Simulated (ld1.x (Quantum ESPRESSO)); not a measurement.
# A TM potential for Er, from input to tests

Task: generate the file, and judge it by its errors in other configurations, its logarithmic derivatives, its ghosts and its cutoff.

Method: ld1.x (Quantum ESPRESSO) 7.5, PBEsol, scalar-relativistic.

## (1) Settings

The settings as typed:

- element: erbium (Er, Z = 68)
- type: norm-conserving Troullier–Martins (Kleinman–Bylander form)
- frozen core: [Kr] 4d10
- valence charge: 22
- reference configuration: 4f12 5s2 5p6 5d0 6s2 6p0
- partial waves: 5s (bound): rc 1.85 bohr; 5p (bound): rc 1.75 bohr; 5d (bound, empty): rc 2.30 bohr; 4f (bound): rc 1.05 bohr
- occupied shells without a wave: 6s
- local potential: all-electron potential smoothed inside 1.70 bohr (lloc = -1)
- core correction: Bessel-smoothed model core, default radius (core density twice the valence density)

An earlier all-electron run gives the scale for the radii.

All-electron outer shells of the reference configuration (PBEsol, scalar-relativistic, ld1.x):

```tsv
shell	level (eV)	outermost node (bohr)	outermost maximum (bohr)
4p	-314.23	0.27	0.49
4d	-165.22	0.25	0.51
5s	-51.90	0.60	1.11
5p	-26.42	0.65	1.28
6s	-3.85	1.52	3.38
4f	-3.18	–	0.51
6p	-1.11	1.87	4.68
5d	-0.93	0.73	2.10
```

## (2) The generation run

Er.in reads:

```
 &input
   title='Er', zed=68., rel=1, dft='PBESOL', iswitch=3,
   config='[Xe] 4f12 5d0 6s2 6p0',
   nld=4, rlderiv=2.50, eminld=-6.0, emaxld=5.0, deld=0.02
 /
 &inputp
   pseudotype=2, tm=.true., lloc=-1, rcloc=1.70,
   nlcc=.true., new_core_ps=.true.,
   file_pseudopw='Er.UPF', file_wfcaegen='ae.wfc', file_wfcncgen='nc.wfc', file_beta='beta', file_chi='chi'
 /
4
5S  1  0   2.00   0.00  1.85  1.85  0.0
5P  2  1   6.00   0.00  1.75  1.75  0.0
5D  3  2   0.00   0.00  2.30  2.30  0.0
4F  4  3  12.00   0.00  1.05  1.05  0.0
 &test
   configts(1)='4f12 5s2 5p6 5d0 6s2 6p0'
 /
```

Run with:

```bash
ld1.x < Er.in > Er.out
```

Output in Er.out (without the banner and most projector matrices):

```text
     Program LD1 v.7.5
     --------------------------- All-electron run ----------------------------

     Er
     scalar relativistic calculation

     atomic number is 68.00
     dft =PBESOL   lsd =0 sic =0 latt =0  beta=0.20 tr2=1.0E-14
     Exchange-correlation= PBESOL
                           (   1   4  10   8   0   0   0)
     mesh =1267 r(mesh) = 100.03222 a.u. xmin = -7.00 dx = 0.01250
     1 Ry =  13.60569312 eV, c = 137.03599908

     n l     nl                  e(Ry)          e(Ha)          e(eV)
     1 0     1S 1( 2.00)     -4215.4668     -2107.7334    -57354.3471
     2 0     2S 1( 2.00)      -708.2015      -354.1007     -9635.5719
     2 1     2P 1( 6.00)      -626.4131      -313.2065     -8522.7840
     3 0     3S 1( 2.00)      -158.6633       -79.3317     -2158.7247
     3 1     3P 1( 6.00)      -133.7893       -66.8947     -1820.2966
     4 0     4S 1( 2.00)       -31.2759       -15.6379      -425.5296
     4 1     4P 1( 6.00)       -23.0954       -11.5477      -314.2293
     3 2     3D 1(10.00)      -102.6543       -51.3272     -1396.6829
     5 0     5S 1( 2.00)        -3.8149        -1.9074       -51.9044
     5 1     5P 1( 6.00)        -1.9415        -0.9708       -26.4156
     4 2     4D 1(10.00)       -12.1437        -6.0718      -165.2234
     4 3     4F 1(12.00)        -0.2338        -0.1169        -3.1809
     5 2     5D 1( 0.00)        -0.0683        -0.0342        -0.9299
     6 0     6S 1( 2.00)        -0.2829        -0.1414        -3.8485
     6 1     6P 1( 0.00)        -0.0818        -0.0409        -1.1130

     final scf error:  7.0E-15 reached in  32 iterations

     Etot =  -26164.364000 Ry,  -13082.182000 Ha, -355984.307337 eV

     Ekin =   28368.244532 Ry,   14184.122266 Ha,  385969.629546 eV
     Encl =  -64225.607752 Ry,  -32112.803876 Ha, -873833.909714 eV
     Eh   =   10239.858963 Ry,    5119.929481 Ha,  139320.378668 eV
     Exc  =    -546.859743 Ry,    -273.429871 Ha,   -7440.405838 eV

     normalization and overlap integrals

     s(1S/1S) =  1.000000  <r> =   0.0204  <r2> =    0.0006  r(max) =   0.0128
     s(2S/2S) =  1.000000  <r> =   0.0865  <r2> =    0.0088  r(max) =   0.0728
     s(2P/2P) =  1.000000  <r> =   0.0767  <r2> =    0.0072  r(max) =   0.0596
     s(3S/3S) =  1.000000  <r> =   0.2254  <r2> =    0.0581  r(max) =   0.2081
     s(3P/3P) =  1.000000  <r> =   0.2246  <r2> =    0.0585  r(max) =   0.2030
     s(4S/4S) =  1.000000  <r> =   0.5082  <r2> =    0.2917  r(max) =   0.4750
     s(4P/4P) =  1.000000  <r> =   0.5392  <r2> =    0.3309  r(max) =   0.4931
     s(3D/3D) =  1.000000  <r> =   0.2038  <r2> =    0.0488  r(max) =   0.1662
     s(5S/5S) =  1.000000  <r> =   1.2529  <r2> =    1.7701  r(max) =   1.1113
     s(5P/5P) =  1.000000  <r> =   1.4969  <r2> =    2.5603  r(max) =   1.2751
     s(4D/4D) =  1.000000  <r> =   0.5839  <r2> =    0.3960  r(max) =   0.5120
     s(4F/4F) =  1.000000  <r> =   0.8326  <r2> =    0.9766  r(max) =   0.5120
     s(5D/5D) =  1.000000  <r> =   3.6254  <r2> =   17.2824  r(max) =   2.1022
     s(6S/6S) =  1.000000  <r> =   4.0003  <r2> =   18.2613  r(max) =   3.3804
     s(6P/6P) =  1.000000  <r> =   5.8299  <r2> =   39.4844  r(max) =   4.6786

     ------------------------ End of All-electron run ------------------------

     --------------------- Generating NC pseudopotential ---------------------

      Generating local potential from pseudized AE potential:
      Matching radius rcloc =   1.7000

      Local pseudo, rcloc= 1.700 Estimated cut-off energy=     8.66 Ry

      Computing core charge for nlcc:

       r > 0.67 : true rho core
      Core charge pseudized with two Bessel functions
      Integrated core pseudo-charge :  29.21

      Wfc   5S  rcut= 1.832  Using Troullier-Martins method

      Wfc   5P  rcut= 1.743  Using Troullier-Martins method

      Wfc   5D  rcut= 2.294  Using Troullier-Martins method

      Wfc   4F  rcut= 1.057  Using Troullier-Martins method

     ------------------- End of pseudopotential generation -------------------

     [... the all-electron block is printed once more ...]


     Computing logarithmic derivative in   2.48870
     Computing logarithmic derivative in   2.48870
     Computing the partial wave expansion
     R is outside the sphere for l=    0 j= 0.00
     R is outside the sphere for l=    1 j= 0.00
     R is outside the sphere for l=    2 j= 0.00
     R is outside the sphere for l=    3 j= 0.00

     ---------------------- Testing the pseudopotential ----------------------

     Er
     scalar relativistic calculation

     atomic number is 68.00   valence charge is 22.00
     dft =PBESOL   lsd =0 sic =0 latt =0  beta=0.20 tr2=1.0E-14
     mesh =1267 r(mesh) = 100.03222 xmin = -7.00 dx = 0.01250

     n l     nl             e AE (Ry)        e PS (Ry)    De AE-PS (Ry)
     4 3     4F   1(12.00)       -0.23379       -0.23376       -0.00004
     1 0     5S   1( 2.00)       -3.81490       -3.81490        0.00000
     2 1     5P   1( 6.00)       -1.94151       -1.94152        0.00001
     3 2     5D   1( 0.00)       -0.06835       -0.06835       -0.00000
     2 0     6S   1( 2.00)       -0.28286       -0.29502        0.01217  !
     3 1     6P   1( 0.00)       -0.08180       -0.08229        0.00049

     eps = 6.0E-15  iter = 14

     Etot =  -26164.364000 Ry,  -13082.182000 Ha, -355984.307337 eV
     Etotps =  -496.284562 Ry,    -248.142281 Ha,   -6752.295453 eV

     Ekin =     462.667368 Ry,     231.333684 Ha,    6294.910222 eV
     Encl =    -858.534304 Ry,    -429.267152 Ha,  -11680.954278 eV
     Ehrt =     367.878022 Ry,     183.939011 Ha,    5005.235477 eV
     Ecxc =    -167.491026 Ry,     -83.745513 Ha,   -2278.831504 eV
     (Ecc =    -111.844474 Ry,     -55.922237 Ha,   -1521.721585 eV)
     Epseu=    -300.804621 Ry,    -150.402311 Ha,   -4092.655370 eV

     ---------------------- End of pseudopotential test ----------------------
```

Run time: 1.9 s. Hardware: 1 thread of Neoverse-V2, shared host. (Generation and the later configuration tests together.)

All-electron and pseudo partial waves u(r) = r·R(r), from the program's wave files:

```csv
r (bohr),5s AE,5s PS
0.115,0.1557,0.1092
0.230,0.1537,0.2195
0.345,-0.4675,0.3317
0.460,-0.4976,0.4464
0.575,-0.1116,0.5632
0.690,0.3471,0.6793
0.805,0.7092,0.7888
0.920,0.9340,0.8823
1.035,1.0373,0.9482
1.150,1.0508,0.9760
1.265,1.0052,0.9607
1.380,0.9252,0.9059
1.495,0.8285,0.8229
1.610,0.7270,0.7261
1.725,0.6281,0.6281
1.840,0.5362,0.5362
1.955,0.4534,0.4534
2.070,0.3805,0.3805
2.185,0.3173,0.3173
2.300,0.2633,0.2633
2.415,0.2175,0.2175
2.530,0.1791,0.1791
2.645,0.1471,0.1471
2.760,0.1204,0.1204
2.875,0.0984,0.0984
2.990,0.0803,0.0803
```

## (3) Configuration tests

Er.test.in reads:

```
 &input
   title='Er', zed=68., rel=1, dft='PBESOL', iswitch=2,
   config='[Xe] 4f12 5d0 6s2 6p0'
 /
 &test
   file_pseudo='Er.UPF', nconf=8,
   configts(1)='4f12 5s2 5p6 5d0 6s2 6p0',
   configts(2)='4f12 5s2 5p6 5d0 6s1 6p0',
   configts(3)='4f12 5s2 5p6 5d0 6s0 6p0',
   configts(4)='4f11 5s2 5p6 5d0 6s0 6p0',
   configts(5)='4f12 5s2 5p5 5d0 6s2 6p0',
   configts(6)='4f11 5s2 5p6 5d1 6s2 6p0',
   configts(7)='4f12 5s1 5p6 5d0 6s2 6p0',
   configts(8)='4f11 5s2 5p6 5d1 6s1 6p0'
 /
```

Run with:

```bash
ld1.x < Er.test.in > Er.test.out
```

Er.test.out, the pseudopotential blocks:

```text
     ---------------------- Testing the pseudopotential ----------------------

     Er
     scalar relativistic calculation

     atomic number is 68.00   valence charge is 22.00
     dft =PBESOL   lsd =0 sic =0 latt =0  beta=0.20 tr2=1.0E-14
     mesh =1267 r(mesh) = 100.03222 xmin = -7.00 dx = 0.01250

     n l     nl             e AE (Ry)        e PS (Ry)    De AE-PS (Ry)
     4 3     4F   1(12.00)       -0.23379       -0.23376       -0.00004
     1 0     5S   1( 2.00)       -3.81490       -3.81490        0.00000
     2 1     5P   1( 6.00)       -1.94151       -1.94152        0.00001
     3 2     5D   1( 0.00)       -0.06835       -0.06835       -0.00000
     2 0     6S   1( 2.00)       -0.28286       -0.29502        0.01217  !
     3 1     6P   1( 0.00)       -0.08180       -0.08229        0.00049

     eps = 8.9E-15  iter = 16

     Etot =  -26164.364000 Ry,  -13082.182000 Ha, -355984.307337 eV
     Etotps =  -496.284563 Ry,    -248.142282 Ha,   -6752.295466 eV

     Ekin =     462.667366 Ry,     231.333683 Ha,    6294.910204 eV
     Encl =    -858.534304 Ry,    -429.267152 Ha,  -11680.954281 eV
     Ehrt =     367.878022 Ry,     183.939011 Ha,    5005.235480 eV
     Ecxc =    -167.491026 Ry,     -83.745513 Ha,   -2278.831503 eV
     (Ecc =    -111.844474 Ry,     -55.922237 Ha,   -1521.721585 eV)
     Epseu=    -300.804621 Ry,    -150.402311 Ha,   -4092.655365 eV

     ---------------------- End of pseudopotential test ----------------------

     ---------------------- Testing the pseudopotential ----------------------

     Er
     [...]
     n l     nl             e AE (Ry)        e PS (Ry)    De AE-PS (Ry)
     4 3     4F   1(12.00)       -0.71843       -0.74046        0.02203  !
     1 0     5S   1( 2.00)       -4.30514       -4.32436        0.01922  !
     2 1     5P   1( 6.00)       -2.43066       -2.44915        0.01849  !
     3 2     5D   1( 0.00)       -0.49095       -0.51461        0.02366  !
     2 0     6S   1( 1.00)       -0.66483       -0.71225        0.04743  !
     3 1     6P   1( 0.00)       -0.39962       -0.43407        0.03444  !

     eps = 3.5E-15  iter = 12

     Etot =  -26163.893940 Ry,  -13081.946970 Ha, -355977.911851 eV
     Etotps =  -495.786001 Ry,    -247.893001 Ha,   -6745.512190 eV
     dEtot_ae =       0.470060 Ry
     dEtot_ps =       0.498562 Ry,   Delta E=      -0.028502 Ry

     [...]
     ---------------------- End of pseudopotential test ----------------------

     ---------------------- Testing the pseudopotential ----------------------

     Er
     [...]
     n l     nl             e AE (Ry)        e PS (Ry)    De AE-PS (Ry)
     4 3     4F   1(12.00)       -1.28364       -1.33039        0.04675  !
     1 0     5S   1( 2.00)       -4.87784       -4.91554        0.03770  !
     2 1     5P   1( 6.00)       -2.99913       -3.03545        0.03632  !
     3 2     5D   1( 0.00)       -0.98540       -1.03560        0.05020  !
     2 0     6S   1( 0.00)       -1.07996       -1.17831        0.09834  !
     3 1     6P   1( 0.00)       -0.74469       -0.22341       -0.52128  !

     eps = 7.3E-15  iter = 10

     Etot =  -26163.023845 Ry,  -13081.511923 Ha, -355966.073611 eV
     Etotps =  -494.843852 Ry,    -247.421926 Ha,   -6732.693593 eV
     dEtot_ae =       1.340154 Ry
     dEtot_ps =       1.440711 Ry,   Delta E=      -0.100557 Ry

     [...]
     ---------------------- End of pseudopotential test ----------------------

     ---------------------- Testing the pseudopotential ----------------------

     Er
     [...]
     n l     nl             e AE (Ry)        e PS (Ry)    De AE-PS (Ry)
     4 3     4F   1(11.00)       -2.60851       -2.67258        0.06407  !
     1 0     5S   1( 2.00)       -6.03056       -6.08241        0.05185  !
     2 1     5P   1( 6.00)       -4.07338       -4.10701        0.03363  !
     3 2     5D   1( 0.00)       -1.83264       -1.87331        0.04067  !
     2 0     6S   1( 0.00)       -1.72526       -1.86092        0.13566  !
     3 1     6P   1( 0.00)       -1.29038       -1.40206        0.11168  !

     eps = 3.7E-15  iter = 12

     Etot =  -26161.094092 Ry,  -13080.547046 Ha, -355939.817974 eV
     Etotps =  -492.862103 Ry,    -246.431052 Ha,   -6705.730532 eV
     dEtot_ae =       3.269908 Ry
     dEtot_ps =       3.422460 Ry,   Delta E=      -0.152552 Ry

     [...]
     ---------------------- End of pseudopotential test ----------------------

     ---------------------- Testing the pseudopotential ----------------------

     Er
     [...]
     n l     nl             e AE (Ry)        e PS (Ry)    De AE-PS (Ry)
     4 3     4F   1(12.00)       -1.09850       -1.08684       -0.01165  !
     1 0     5S   1( 2.00)       -4.67965       -4.67753       -0.00212
     2 1     5P   1( 5.00)       -2.76797       -2.77192        0.00395
     3 2     5D   1( 0.00)       -0.69174       -0.69663        0.00489
     2 0     6S   1( 2.00)       -0.78574       -0.81400        0.02826  !
     3 1     6P   1( 0.00)       -0.47512       -0.48820        0.01307  !

     eps = 3.7E-15  iter = 14

     Etot =  -26162.022925 Ry,  -13081.011463 Ha, -355952.455396 eV
     Etotps =  -493.937768 Ry,    -246.968884 Ha,   -6720.365689 eV
     dEtot_ae =       2.341075 Ry
     dEtot_ps =       2.346795 Ry,   Delta E=      -0.005721 Ry

     [...]
     ---------------------- End of pseudopotential test ----------------------

     ---------------------- Testing the pseudopotential ----------------------

     Er
     [...]
     n l     nl             e AE (Ry)        e PS (Ry)    De AE-PS (Ry)
     4 3     4F   1(11.00)       -0.69927       -0.70279        0.00352
     1 0     5S   1( 2.00)       -4.11928       -4.12297        0.00369
     2 1     5P   1( 6.00)       -2.18839       -2.17623       -0.01215  !
     3 2     5D   1( 1.00)       -0.15487       -0.14472       -0.01015  !
     2 0     6S   1( 2.00)       -0.32580       -0.34206        0.01626  !
     3 1     6P   1( 0.00)       -0.09640       -0.09497       -0.00144

     eps = 4.1E-15  iter = 17

     Etot =  -26164.010753 Ry,  -13082.005376 Ha, -355979.501166 eV
     Etotps =  -495.928032 Ry,    -247.964016 Ha,   -6747.444610 eV
     dEtot_ae =       0.353247 Ry
     dEtot_ps =       0.356531 Ry,   Delta E=      -0.003284 Ry

     [...]
     ---------------------- End of pseudopotential test ----------------------

     ---------------------- Testing the pseudopotential ----------------------

     Er
     [...]
     n l     nl             e AE (Ry)        e PS (Ry)    De AE-PS (Ry)
     4 3     4F   1(12.00)       -1.16924       -1.16793       -0.00132
     1 0     5S   1( 1.00)       -4.73226       -4.72748       -0.00479
     2 1     5P   1( 6.00)       -2.80951       -2.80753       -0.00198
     3 2     5D   1( 0.00)       -0.70755       -0.70807        0.00053
     2 0     6S   1( 2.00)       -0.78911       -0.81871        0.02960  !
     3 1     6P   1( 0.00)       -0.47605       -0.48903        0.01297  !

     eps = 1.2E-15  iter = 12

     Etot =  -26160.106406 Ry,  -13080.053203 Ha, -355926.379828 eV
     Etotps =  -492.025034 Ry,    -246.012517 Ha,   -6694.341615 eV
     dEtot_ae =       4.257593 Ry
     dEtot_ps =       4.259529 Ry,   Delta E=      -0.001936 Ry

     [...]
     ---------------------- End of pseudopotential test ----------------------

     ---------------------- Testing the pseudopotential ----------------------

     Er
     [...]
     n l     nl             e AE (Ry)        e PS (Ry)    De AE-PS (Ry)
     4 3     4F   1(11.00)       -1.18317       -1.21697        0.03380  !
     1 0     5S   1( 2.00)       -4.60386       -4.63217        0.02831  !
     2 1     5P   1( 6.00)       -2.67262       -2.68259        0.00997  !
     3 2     5D   1( 1.00)       -0.59915       -0.61051        0.01136  !
     2 0     6S   1( 1.00)       -0.72159       -0.77248        0.05089  !
     3 1     6P   1( 0.00)       -0.43133       -0.45957        0.02825  !

     eps = 6.2E-15  iter = 14

     Etot =  -26163.491132 Ry,  -13081.745566 Ha, -355972.431362 eV
     Etotps =  -495.376200 Ry,    -247.688100 Ha,   -6739.936560 eV
     dEtot_ae =       0.872868 Ry
     dEtot_ps =       0.908363 Ry,   Delta E=      -0.035495 Ry

     [...]
     ---------------------- End of pseudopotential test ----------------------
```

The tests as a table, with energies relative to 4f12 5s2 5p6 5d0 6s2 6p0.

| valence configuration | charge | ΔE all-electron (eV) | error AE − PS (meV) |
| --- | --- | --- | --- |
| 4f12 5s2 5p6 5d0 6s1 6p0 | +1 | 6.395 | -388 |
| 4f12 5s2 5p6 5d0 6s0 6p0 | +2 | 18.234 | -1368 |
| 4f11 5s2 5p6 5d0 6s0 6p0 | +3 | 44.489 | -2076 |
| 4f12 5s2 5p5 5d0 6s2 6p0 | +1 | 31.852 | -78 |
| 4f11 5s2 5p6 5d1 6s2 6p0 | 0 | 4.806 | -45 |
| 4f12 5s1 5p6 5d0 6s2 6p0 | +1 | 57.928 | -26 |
| 4f11 5s2 5p6 5d1 6s1 6p0 | +1 | 11.876 | -483 |

## (4) Scattering by logarithmic derivatives

Taken from the files of the generation run. The phase is arctan(r·u′/u) with u = r·R, unwrapped, with energies in Ry. A pole is an energy at which the radial function vanishes at the test radius. The pseudo phase is shifted by a multiple of π to meet the all-electron one at the reference energy. Levels narrower than the energy grid can be missing from the poles. The last column is the largest difference on the grid between −1 and +1 Ry.

| channel | radius (bohr) | reference (Ry) | poles AE | poles PS | window around the reference with phases within 0.05 rad (Ry) | largest difference near zero (rad) |
| --- | --- | --- | --- | --- | --- | --- |
| s | 2.49 | -3.81 | -3.68, 4.44 | -3.68, 3.01 | below -0.3 | 0.341 |
| p | 2.49 | -1.94 | -1.57 | -1.57 | below 1.5 | 0.010 |
| d | 2.49 | -0.07 | 1.38 | 1.37 | below 3.7 | 0.001 |
| f | 2.49 | -0.23 | -0.18 | -0.18 | below 1.7 | 0.007 |

Phases (rad) along the scan:

```csv
E (Ry),s AE,s PS,f AE,f PS
-6.00,1.376,1.376,1.418,1.418
-5.48,1.359,1.359,1.412,1.412
-4.96,1.331,1.331,1.406,1.406
-4.44,1.265,1.264,1.398,1.398
-3.92,-0.408,-0.410,1.389,1.389
-3.40,-1.694,-1.694,1.378,1.379
-2.88,-1.767,-1.768,1.366,1.366
-2.36,-1.812,-1.814,1.350,1.350
-1.84,-1.859,-1.863,1.330,1.330
-1.32,-1.921,-1.928,1.301,1.302
-0.80,-2.015,-2.032,1.249,1.250
-0.28,-2.186,-2.236,0.162,0.165
0.24,-2.567,-2.751,-1.868,-1.865
0.76,-3.388,-3.729,-1.978,-1.972
1.28,-4.074,-4.276,-2.139,-2.121
1.80,-4.365,-4.494,-2.497,-2.435
2.32,-4.504,-4.610,-3.369,-3.201
2.84,-4.584,-4.689,-4.132,-4.023
3.36,-4.638,-4.761,-4.428,-4.368
3.88,-4.678,-4.854,-4.565,-4.523
4.40,-4.710,-5.072,-4.647,-4.611
4.92,-4.738,-6.622,-4.704,-4.669
```

## (5) Plane-wave convergence, by spherical Bessel functions

A separate test, outside the generator: the pseudo-atom's Hamiltonian at the reference potential is diagonalised in spherical Bessel functions j_l(qr) that vanish at 20 bohr, with q² up to the cutoff.

All-electron valence levels (Ry): 5s -3.8149, 6s -0.2829, 5p -1.9415, 6p -0.0818, 5d -0.0683, 4f -0.2338. The lowest levels of each channel (Ry) by cutoff; the last column sums, over occupied levels, occupation times the distance from the level at 400 Ry. A positive value at high cutoff is not a bound level.

```csv
cutoff (Ry),s #1,s #2,p #1,p #2,d #1,f #1,Σ f·Δε (mRy)
8,-3.6995,-0.2903,-1.7860,-0.0718,-0.0307,0.0980,5149.3
15,-3.7516,-0.2917,-1.9185,-0.0815,-0.0630,0.0980,4247.5
25,-3.8076,-0.2932,-1.9293,-0.0818,-0.0683,0.0980,4067.6
40,-3.8115,-0.2942,-1.9406,-0.0822,-0.0683,0.0980,3989.9
55,-3.8146,-0.2950,-1.9409,-0.0822,-0.0683,0.0980,3980.2
90,-3.8149,-0.2950,-1.9415,-0.0822,-0.0683,0.0980,3976.0
120,-3.8149,-0.2950,-1.9415,-0.0822,-0.0683,0.0980,3975.7
180,-3.8149,-0.2950,-1.9415,-0.0822,-0.0683,0.0979,3974.8
260,-3.8149,-0.2950,-1.9415,-0.0822,-0.0683,-0.2118,257.9
400,-3.8149,-0.2950,-1.9415,-0.0822,-0.0683,-0.2333,0.0
```

The sum stays within 10 mRy only somewhere over 300 Ry and within 1 mRy only somewhere over 300 Ry. The sum leaves out empty levels, which can need more. Ghost test: no level below the all-electron spectrum of its channel (s, p, d, f tested).

## (6) Outcome

| quantity | value |
| --- | --- |
| cutoffs for 10 and 1 mRy, occupied levels | over 300 Ry and over 300 Ry |
| bound ghosts | none found |
| largest miss of a reference level | 166 meV (6s) |
| largest test error (AE − PS) | -2076 meV, for 4f11 5s2 5p6 5d0 6s0 6p0 |
| largest phase difference near zero energy, channels read | 0.341 rad |

What this shows: Already in the reference configuration the 6s level is off by 166 meV; it has no partial wave or projector of its own. The worst unpolarised test, 4f11 5s2 5p6 5d0 6s0 6p0, is off by 2076 meV on 44.5 eV; by total energies transferability rates as poor. By its cutoff, over 300 Ry for the looser tolerance, it is very hard. The slowest occupied level is 4f: taken alone it needs over 300 Ry to come within 1 mRy, against 50 Ry for 5s. The Bessel-basis test finds no level below the valence levels. Of the channels read, s scatters worst near zero energy, by up to 0.34 rad. These are tests on the free atom; a crystal test is still owed.
